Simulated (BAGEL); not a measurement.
# GaF (SMILES [F][Ga]) at HF/def2-TZVPPD (density fitting with cc-pvqz-jkfit)

Aim: the energy change on altering one bond length of GaF at HF/def2-TZVPPD (density fitting with cc-pvqz-jkfit), from 2 runs. 

The calculation is run with BAGEL 1.2.2.

16 further runs of the same task are left out: 7 that didn't finish, 9 set aside as unsound or not needed.

### Step 1. Starting point

GaF has 2 atoms, charge 0, and is taken as a singlet. SMILES: `[F][Ga]`. The coordinates come from a PBE0-D4/def2-TZVP relaxation.

Bond lengths: F1–Ga2 1.787 Å.

### Step 2. A single-point energy at HF/def2-TZVPPD (density fitting with cc-pvqz-jkfit)

hf.json

```json
{ "bagel" : [

{
  "title" : "molecule",
  "basis" : "def2-tzvppd.json",
  "df_basis" : "cc-pvqz-jkfit",
  "angstrom" : true,
  "geometry" : [
    { "atom" : "F", "xyz" : [       0.000000,       0.000000,       0.006300 ] },
    { "atom" : "Ga", "xyz" : [       0.000000,       0.000000,       1.792850 ] }
  ]
},

{
  "title" : "hf"
},

{
  "title" : "print",
  "file" : "orbitals.molden",
  "orbitals" : true
}

]}
```

The basis set def2-TZVPPD is read from a file made from the Basis Set Exchange's data (not shown).

On the command line:

```sh
$ BAGEL_NUM_THREADS=1 BAGEL hf.json > hf.out
```

Log:

```text
* using 1 threads per process

  ===============================================================
  ===============================================================

  *** Geometry ***

  { "atom" : "F", "xyz" : [      0.000000,      0.000000,      0.011905 ] },
  { "atom" : "Ga", "xyz" : [      0.000000,      0.000000,      3.387995 ] },

  Number of auxiliary basis functions:      324

  Since a DF basis is specified, we compute 2- and 3-index integrals:
    o Being stored without compression. Storage requirement is 0.023 GB

  Number of basis functions:       94
  Number of electrons      :       40

    * METHOD: MOLECULE                             0.13

  *** RHF ***

  === Nuclear Repulsion ===
    82.6399718882

      * DIIS with orbital gradients will be used.

  === RHF iteration (def2-tzvppd.json) ===
      0      -2022.59480525          0.02467204           0.04
      1      -2022.65010665          0.02382848           0.04
      2      -2022.78988768          0.00116334           0.04
      3      -2022.79114459          0.00028992           0.04
      4      -2022.79122490          0.00014753           0.04
      5      -2022.79123776          0.00004476           0.04
      6      -2022.79123961          0.00001045           0.04
      7      -2022.79123971          0.00000191           0.04
      8      -2022.79123971          0.00000074           0.04
      9      -2022.79123971          0.00000026           0.04
     10      -2022.79123971          0.00000005           0.04
     11      -2022.79123971          0.00000003           0.04
     12      -2022.79123971          0.00000001           0.04
    * SCF iteration converged.

    * Permanent dipole moment:
           (    0.000000,    -0.000000,    -0.916158) a.u.

    * METHOD: HF                                   0.70

    * METHOD: PRINT                                0.02

  ===============================================================
```

Run time: 0.99 s. Hardware: 1 thread of Arm Neoverse V1, shared host.

### Step 3. The distorted shape, same level

calc.json

```json
{ "bagel": [

{
  "title": "molecule",
  "basis": "def2-tzvppd.json",
  "df_basis": "cc-pvqz-jkfit",
  "angstrom": "true",
  "geometry": [
    { "atom": "F", "xyz": [       0.000000,       0.000000,      -2.137550 ] },
    { "atom": "Ga", "xyz": [       0.000000,       0.000000,       1.792850 ] }
  ]
},

{
  "title": "hf"
},

{
  "title": "print",
  "file": "orbitals.molden",
  "orbitals": "true"
}

]}
```

The basis set def2-TZVPPD is read from a file made from the Basis Set Exchange's data (not shown).

On the command line:

```sh
$ BAGEL_NUM_THREADS=1 BAGEL calc.json > calc.out
```

Log:

```text
* using 1 threads per process

  ===============================================================
  ===============================================================

  *** Geometry ***

  { "atom" : "F", "xyz" : [      0.000000,      0.000000,     -4.039384 ] },
  { "atom" : "Ga", "xyz" : [      0.000000,      0.000000,      3.387995 ] },

  Number of auxiliary basis functions:      324

  Since a DF basis is specified, we compute 2- and 3-index integrals:
    o Being stored without compression. Storage requirement is 0.023 GB

  Number of basis functions:       94
  Number of electrons      :       40

    * METHOD: MOLECULE                             0.13

  *** RHF ***

  === Nuclear Repulsion ===
    37.5637191576

      * DIIS with orbital gradients will be used.

  === RHF iteration (def2-tzvppd.json) ===
      0      -2022.39018579          0.02349940           0.04
      1      -2011.72007841          0.08908234           0.04
      2      -2022.59032787          0.00619157           0.04
      3      -2022.61504561          0.00138035           0.04
      4      -2022.61674035          0.00042207           0.04
      5      -2022.61687162          0.00018274           0.04
      6      -2022.61690533          0.00007241           0.04
      7      -2022.61691375          0.00001780           0.04
      8      -2022.61691434          0.00000499           0.04
      9      -2022.61691438          0.00000139           0.04
     10      -2022.61691439          0.00000030           0.04
     11      -2022.61691439          0.00000009           0.04
     12      -2022.61691439          0.00000004           0.04
     13      -2022.61691439          0.00000001           0.04
     14      -2022.61691439          0.00000000           0.04
    * SCF iteration converged.

    * Permanent dipole moment:
           (   -0.000000,     0.000000,    -6.723351) a.u.

    * METHOD: HF                                   0.72

    * METHOD: PRINT                                0.02

  ===============================================================
```

Wall time 1 s (1 thread of Arm Neoverse V1, shared host).

### Step 4. Outcome

At HF/def2-TZVPPD (density fitting with cc-pvqz-jkfit):

| quantity | value |
| --- | --- |
| first shape: total energy | -2022.79124 Eh |
| first shape: dipole moment | 2.33 D |
| first shape: HOMO energy | -10.00 eV |
| first shape: LUMO energy | 1.08 eV |
| first shape: HOMO–LUMO gap | 11.08 eV |
| distorted shape: total energy | -2022.61691 Eh |
| distorted shape: dipole moment | 17.09 D |
| distorted shape: HOMO energy | -8.88 eV |
| distorted shape: LUMO energy | -1.74 eV |
| distorted shape: HOMO–LUMO gap | 7.14 eV |
| energy change with the F1–Ga2 bond stretched from 1.787 to 3.930 Å | 4.744 eV |

In words: With the F1–Ga2 bond stretched from 1.787 to 3.930 Å the energy rises by 4.74 eV (458 kJ/mol). The first shape isn't relaxed at this level, so the change isn't measured from a minimum.
